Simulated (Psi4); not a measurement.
# wB97X-V/def2-SVP (core potential) run of InPH6 (SMILES [PH3+][InH3-])

Aim: the energy change on altering one bond length of InPH6 at wB97X-V/def2-SVP (core potential), from 2 runs. 

Program for the calculation: Psi4 1.11.

3 further runs of the same task are left out: 3 set aside as unsound or not needed.

### 1 Starting point

The species is InPH6 (8 atoms), meant as a singlet with charge 0. As SMILES, `[PH3+][InH3-]`. The coordinates come from a PBE0-D4/def2-TZVP relaxation.

Bond lengths: P1–In2 2.782 Å, P1–H3 1.411 Å, P1–H4 1.411 Å, P1–H5 1.411 Å, In2–H6 1.731 Å, In2–H7 1.731 Å, In2–H8 1.731 Å. Some angles: P1–In2–H6 95.3°, P1–In2–H7 95.1°, P1–In2–H8 95.2°, In2–P1–H3 119.8°, In2–P1–H4 119.6°, In2–P1–H5 119.7°, H6–In2–H7 119.2°, H6–In2–H8 119.2°, H7–In2–H8 119.2°, H3–P1–H4 97.6°.

### 2 The energy at wB97X-V/def2-SVP (core potential)

The input, run.py:

```python
import psi4

psi4.set_memory('1600 MB')
psi4.set_num_threads(1)
psi4.core.set_output_file('h6inp.out', False)

m = psi4.geometry("""
P     -1.12117451     0.11829686    -1.93999284
In     1.55335487    -0.18878364     2.57531876
H     -3.77472793    -0.14588686    -1.93092215
H     -0.60263366    -1.61703864    -3.89680424
H     -0.99550772     2.34420526    -3.40301881
H      0.04403062     2.34477218     3.99091260
H      4.49017824     0.26588447     1.20734602
H      0.58090181    -3.22916400     3.29152496
units au
symmetry c1
""")

options = {'basis': 'def2-SVP', 'puream': True, 'e_convergence': 1e-09, 'd_convergence': 1e-08, 'scf_type': 'pk', 'dft_radial_points': 99, 'dft_spherical_points': 590}
psi4.set_options(options)

energy_value, wavefunction = psi4.energy('WB97X-V', return_wfn=True)
print(f'total energy {energy_value:.8f} hartree = {energy_value * 27.211386:.5f} eV')
```

Started as:

```bash
python run.py
```

h6inp.out:

```text
[...]
    !!!  WARNING: ECP capability is in beta. Please check occupations closely.  !!!
[...]
  Running in c1 symmetry.
[...]
  Nuclear repulsion =  114.498465990722977
[...]
  Multiplicity = 1
[...]
  Nalpha       = 21
  Nbeta        = 21
[...]
    Number of basis functions: 74
[...]
   @RKS iter   1:  -534.80006054003650   -1.34765e+00   3.48041e-03 DIIS/ADIIS
[...]
   @RKS iter  10:  -534.85367754728520   -6.02540e-12   2.48097e-09 DIIS
[...]
    Orbital Energies [Eh]
    ---------------------
    Doubly Occupied:
       1A    -77.114035     2A     -6.711284     3A     -4.869158
       4A     -4.869158     5A     -4.865107     6A     -4.752997
       7A     -3.167460     8A     -3.157225     9A     -3.157223
      10A     -0.857927    11A     -0.847878    12A     -0.847874
      13A     -0.844985    14A     -0.844978    15A     -0.817107
      16A     -0.538940    17A     -0.537120    18A     -0.537107
      19A     -0.404441    20A     -0.362240    21A     -0.362216
[...]
  @RKS Final Energy:  -534.85367754728520
   => Energetics <=
    Nuclear Repulsion Energy =            114.4984659907229769
    One-Electron Energy =               -1038.1371896543521416
    Two-Electron Energy =                 418.5624842377888513
    DFT Exchange-Correlation Energy =     -29.9426172088471141
    Empirical Dispersion Energy =           0.0000000000000000
    VV10 Nonlocal Energy =                  0.1651790874022643
    Total Energy =                       -534.8536775472852014
[...]
 Multipole Moments:
 ------------------------------------------------------------------------------------
     Multipole            Electronic (a.u.)      Nuclear  (a.u.)        Total (a.u.)
 ------------------------------------------------------------------------------------
 L = 1.  Multiply by 2.5417464519 to convert [e a0] to [Debye]
 Dipole X            :         23.3153397          -24.1258469           -0.8105072
 Dipole Y            :         -2.6742797            2.7669998            0.0927201
 Dipole Z            :         39.3790076          -40.7472970           -1.3682894
 Magnitude           :                                                    1.5930269
[...]
```

On the terminal:

```text
total energy -534.85367755 hartree = -14554.10987 eV
```

Run time: 94 s. Hardware: 1 thread of Intel Xeon Platinum 8488C (Sapphire Rapids), shared host; peak memory 1.1 GiB.

### 3 The distorted shape

The input, run_ase.py:

```python
import numpy as np
from ase.calculators.psi4 import Psi4
from ase import Atoms

a = Atoms(['P', 'In', 'H', 'H', 'H', 'H', 'H', 'H'], positions=[
    [-0.335995, 0.867066, -1.216104],
    [1.079305, 0.704566, 1.173296],
    [-1.740195, 0.727266, -1.211304],
    [-0.061595, -0.051234, -2.251604],
    [-0.269495, 2.044966, -1.990304],
    [0.280605, 2.045266, 1.922396],
    [2.633405, 0.945166, 0.449396],
    [0.307400, -1.708800, 1.741800],
])
calc = Psi4(atoms=a, method='wb97x-v', basis='def2-SVP', memory='1600MB', num_threads=1, charge=0, multiplicity=1, label='h6inp')
calc.psi4.set_options({'puream': True, 'e_convergence': 1e-09, 'd_convergence': 1e-08, 'scf_type': 'pk', 'dft_radial_points': 99, 'dft_spherical_points': 590})
a.calc = calc

print(f'energy: {a.get_potential_energy():.6f} eV')
```

Started as:

```bash
python run_ase.py
```

h6inp.dat:

```text
[...]
    !!!  WARNING: ECP capability is in beta. Please check occupations closely.  !!!
[...]
  Running in c1 symmetry.
[...]
  Nuclear repulsion =  111.916001297551574
[...]
  Multiplicity = 1
[...]
  Nalpha       = 21
  Nbeta        = 21
[...]
    Number of basis functions: 74
[...]
   @RKS iter   1:  -534.74237787512197   -1.37820e+00   3.15487e-03 DIIS/ADIIS
[...]
   @RKS iter  10:  -534.78865059104442   -2.08047e-11   7.01414e-09 DIIS
[...]
    Orbital Energies [Eh]
    ---------------------
    Doubly Occupied:
       1A    -77.123671     2A     -6.720932     3A     -4.878799
       4A     -4.878734     5A     -4.874898     6A     -4.779337
       7A     -3.192869     8A     -3.185179     9A     -3.182989
      10A     -0.881397    11A     -0.873267    12A     -0.873084
      13A     -0.870971    14A     -0.867192    15A     -0.826060
      16A     -0.545485    17A     -0.544635    18A     -0.539130
      19A     -0.414168    20A     -0.381176    21A     -0.307571
[...]
  @RKS Final Energy:  -534.78865059104442
   => Energetics <=
    Nuclear Repulsion Energy =            111.9160012975515741
    One-Electron Energy =               -1032.3301214793664258
    Two-Electron Energy =                 415.3375595306369519
    DFT Exchange-Correlation Energy =     -29.8777939967404329
    Empirical Dispersion Energy =           0.0000000000000000
    VV10 Nonlocal Energy =                  0.1657040568738492
    Total Energy =                       -534.7886505910444157
[...]
 Multipole Moments:
 ------------------------------------------------------------------------------------
     Multipole            Electronic (a.u.)      Nuclear  (a.u.)        Total (a.u.)
 ------------------------------------------------------------------------------------
 L = 1.  Multiply by 2.5417464519 to convert [e a0] to [Debye]
 Dipole X            :         23.8848290          -24.4766097           -0.5917807
 Dipole Y            :         -0.7169182            1.6703374            0.9534192
 Dipole Z            :         38.8273371          -40.4889618           -1.6616247
 Magnitude           :                                                    2.0050459
[...]
```

The script printed:

```text
energy: -14552.340413 eV
```

Run time: 93 s. Hardware: 1 thread of Intel Xeon Platinum 8488C (Sapphire Rapids), shared host; peak memory 1.1 GiB.

### 4 What came out

At wB97X-V/def2-SVP (core potential):

| quantity | value |
| --- | --- |
| first shape: total energy | -534.85368 Eh |
| first shape: dipole moment | 4.05 D |
| first shape: HOMO energy | -9.86 eV |
| first shape: LUMO energy | 1.59 eV |
| first shape: HOMO–LUMO gap | 11.45 eV |
| distorted shape: total energy | -534.78865 Eh |
| distorted shape: dipole moment | 5.10 D |
| distorted shape: HOMO energy | -8.37 eV |
| distorted shape: LUMO energy | 0.84 eV |
| distorted shape: HOMO–LUMO gap | 9.21 eV |
| energy change with the In2–H8 bond stretched from 1.731 to 2.597 Å | 1.769 eV |

In words: With the In2–H8 bond stretched from 1.731 to 2.597 Å the energy rises by 1.77 eV (171 kJ/mol). The first shape isn't relaxed at this level, so the change isn't measured from a minimum.
